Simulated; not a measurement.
**A C vacancy in 4H SiC, 95 atoms, charge −2**

All numbers are computed with an electronic-structure code (PAW, plane waves).

### Step 1. The system as built

95 atoms (48 Si, 47 C); a = 9.234 Å, b = 10.663 Å, c = 10.076 Å, α = 90.00°, β = 90.00°, γ = 90.00°. All atoms were shaken off their sites by about 0.02 Å along each axis. Defect site 1: (0.500, 0.417, 0.438). Starting moments add up to 2 μB.

Plan of the steps: (2) PBEsol relaxation at the single k point (¼, ¼, ¼), on 1 × NVIDIA H100 80GB HBM3 with 2 threads of AMD EPYC 7R13; (3) HSE06 single point at the single k point (¼, ¼, ¼), on 1 × NVIDIA H100 80GB HBM3 with 2 threads of AMD EPYC 7R13.

### Step 2. PBEsol relaxation in the fixed cell

Input file in.yaml:

```yaml
crystal:
  lattice:
    - [9.234204, 0.000000, 0.000000]
    - [0.000000, 10.662740, 0.000000]
    - [0.000000, 0.000000, 10.075947]
  atoms:
    - { symbol: Si, position: [0.003272, 0.997517, 0.498082] }
    - { symbol: Si, position: [0.335089, 0.000797, 0.502277] }
    - { symbol: Si, position: [0.166573, 0.248941, 0.500344] }
    - { symbol: Si, position: [0.001835, 0.500925, 0.499393] }
    - { symbol: Si, position: [0.665989, 0.999781, 0.501363] }
    - { symbol: Si, position: [0.499646, 0.250316, 0.498816], spin: 0.5 }
    - { symbol: Si, position: [0.334318, 0.500675, 0.497143], spin: 0.5 }
    - { symbol: Si, position: [0.168509, 0.752579, 0.498357] }
    - { symbol: Si, position: [0.833233, 0.247832, 0.500375] }
    - { symbol: Si, position: [0.666321, 0.495413, 0.498837], spin: 0.5 }
    - { symbol: Si, position: [0.498918, 0.753778, 0.501416] }
    - { symbol: Si, position: [0.832611, 0.750768, 0.498550] }
    - { symbol: Si, position: [0.996831, 0.165513, 0.247968] }
    - { symbol: Si, position: [0.331978, 0.166886, 0.252041] }
    - { symbol: Si, position: [0.164334, 0.417025, 0.250519] }
    - { symbol: Si, position: [0.998230, 0.665794, 0.251448] }
    - { symbol: Si, position: [0.668437, 0.166822, 0.249508] }
    - { symbol: Si, position: [0.502678, 0.416205, 0.249405], spin: 0.5 }
    - { symbol: Si, position: [0.333384, 0.666597, 0.249920] }
    - { symbol: Si, position: [0.168650, 0.915708, 0.250051] }
    - { symbol: Si, position: [0.829981, 0.420481, 0.247337] }
    - { symbol: Si, position: [0.670190, 0.667796, 0.251456] }
    - { symbol: Si, position: [0.501006, 0.920666, 0.251410] }
    - { symbol: Si, position: [0.835692, 0.914755, 0.250053] }
    - { symbol: Si, position: [0.167895, 0.084696, 0.748934] }
    - { symbol: Si, position: [0.998235, 0.333110, 0.750833] }
    - { symbol: Si, position: [0.499151, 0.083081, 0.749348] }
    - { symbol: Si, position: [0.333204, 0.334008, 0.749007] }
    - { symbol: Si, position: [0.168640, 0.580939, 0.748704] }
    - { symbol: Si, position: [0.000219, 0.832764, 0.750999] }
    - { symbol: Si, position: [0.829748, 0.087412, 0.749311] }
    - { symbol: Si, position: [0.668892, 0.335092, 0.749202] }
    - { symbol: Si, position: [0.500035, 0.585402, 0.751105] }
    - { symbol: Si, position: [0.335091, 0.831730, 0.747652] }
    - { symbol: Si, position: [0.832507, 0.581668, 0.751543] }
    - { symbol: Si, position: [0.668074, 0.834867, 0.748870] }
    - { symbol: Si, position: [0.999604, 0.999124, 0.000946] }
    - { symbol: Si, position: [0.333192, 0.002108, 0.000089] }
    - { symbol: Si, position: [0.167585, 0.249709, 0.996638] }
    - { symbol: Si, position: [0.000187, 0.501477, 0.000021] }
    - { symbol: Si, position: [0.665134, 0.997620, 0.000267] }
    - { symbol: Si, position: [0.498730, 0.248363, 0.998017] }
    - { symbol: Si, position: [0.335086, 0.500084, 0.000517] }
    - { symbol: Si, position: [0.168036, 0.749493, 0.998993] }
    - { symbol: Si, position: [0.831497, 0.248128, 0.997334] }
    - { symbol: Si, position: [0.667273, 0.500215, 0.999479] }
    - { symbol: Si, position: [0.498861, 0.750758, 0.000048] }
    - { symbol: Si, position: [0.836456, 0.752244, 0.000936] }
    - { symbol: C, position: [0.998452, 0.001126, 0.188094] }
    - { symbol: C, position: [0.333356, 0.001031, 0.183637] }
    - { symbol: C, position: [0.160978, 0.250117, 0.188734] }
    - { symbol: C, position: [0.000773, 0.501252, 0.187939] }
    - { symbol: C, position: [0.670082, 0.994548, 0.188359] }
    - { symbol: C, position: [0.503693, 0.247137, 0.190891] }
    - { symbol: C, position: [0.333102, 0.496146, 0.187849] }
    - { symbol: C, position: [0.169550, 0.751585, 0.186451] }
    - { symbol: C, position: [0.830540, 0.249083, 0.187862] }
    - { symbol: C, position: [0.668135, 0.501987, 0.187502] }
    - { symbol: C, position: [0.498135, 0.751825, 0.183690] }
    - { symbol: C, position: [0.829900, 0.745870, 0.187940] }
    - { symbol: C, position: [0.001400, 0.999414, 0.688968] }
    - { symbol: C, position: [0.328758, 0.003638, 0.690137] }
    - { symbol: C, position: [0.167409, 0.251308, 0.689381] }
    - { symbol: C, position: [0.998411, 0.497386, 0.688788] }
    - { symbol: C, position: [0.670563, 0.003416, 0.687680] }
    - { symbol: C, position: [0.503502, 0.246369, 0.687165] }
    - { symbol: C, position: [0.333106, 0.497110, 0.687252] }
    - { symbol: C, position: [0.165721, 0.749914, 0.685566] }
    - { symbol: C, position: [0.831354, 0.250791, 0.686169] }
    - { symbol: C, position: [0.668232, 0.500142, 0.685206] }
    - { symbol: C, position: [0.500624, 0.749388, 0.686994] }
    - { symbol: C, position: [0.832067, 0.748542, 0.690102] }
    - { symbol: C, position: [0.003258, 0.165351, 0.440542] }
    - { symbol: C, position: [0.333145, 0.168479, 0.436655] }
    - { symbol: C, position: [0.168712, 0.413658, 0.434059] }
    - { symbol: C, position: [0.999940, 0.665809, 0.435463] }
    - { symbol: C, position: [0.667182, 0.165020, 0.435693] }
    - { symbol: C, position: [0.334712, 0.669868, 0.439493] }
    - { symbol: C, position: [0.168832, 0.918013, 0.434916] }
    - { symbol: C, position: [0.832955, 0.417783, 0.439592] }
    - { symbol: C, position: [0.668464, 0.667015, 0.440152] }
    - { symbol: C, position: [0.501949, 0.916398, 0.437656] }
    - { symbol: C, position: [0.831461, 0.914782, 0.437508] }
    - { symbol: C, position: [0.162821, 0.081937, 0.937746] }
    - { symbol: C, position: [0.996319, 0.334580, 0.935844] }
    - { symbol: C, position: [0.499116, 0.084140, 0.939208] }
    - { symbol: C, position: [0.333230, 0.329844, 0.937484] }
    - { symbol: C, position: [0.167244, 0.586255, 0.935470] }
    - { symbol: C, position: [0.002743, 0.833432, 0.937894] }
    - { symbol: C, position: [0.833359, 0.083711, 0.936906] }
    - { symbol: C, position: [0.663687, 0.333941, 0.940090] }
    - { symbol: C, position: [0.497820, 0.579487, 0.940190] }
    - { symbol: C, position: [0.333043, 0.834759, 0.936597] }
    - { symbol: C, position: [0.831996, 0.584183, 0.934378] }
    - { symbol: C, position: [0.668096, 0.834073, 0.935391] }
  symmetry: { detect: false }
kpoints:
  mp_grid: { grid: [1, 1, 1], shift: [0.25, 0.25, 0.25] }
hamiltonian:
  xc: pbesol
total_charge: -2
magnetization:
  spin_polarized: true
scf:
  occupations: { method: fermi_dirac, width: 0.01 }
relax:
  f_tol: 0.03
  max_steps: 80
  escape_saddle: false
  adjacent_minimum: "off"
output:
  forces: true
  eigenvalues: true
  populations: true
  charged_corrections: { epsilon: 9.7 }
```

Command:

```
$ dft run in.yaml --threads 2 --pin off --max-ram 20900MiB --runs-dir r --events-out ev --progress --plain --backend cuda --devices 0, --max-vram 18GiB
```

Q: Estimate wall time and peak memory on 1 × NVIDIA H100 80GB HBM3 with 2 threads of AMD EPYC 7R13, shared host.

About 66 s, with a peak of 1.5 GiB on the host.
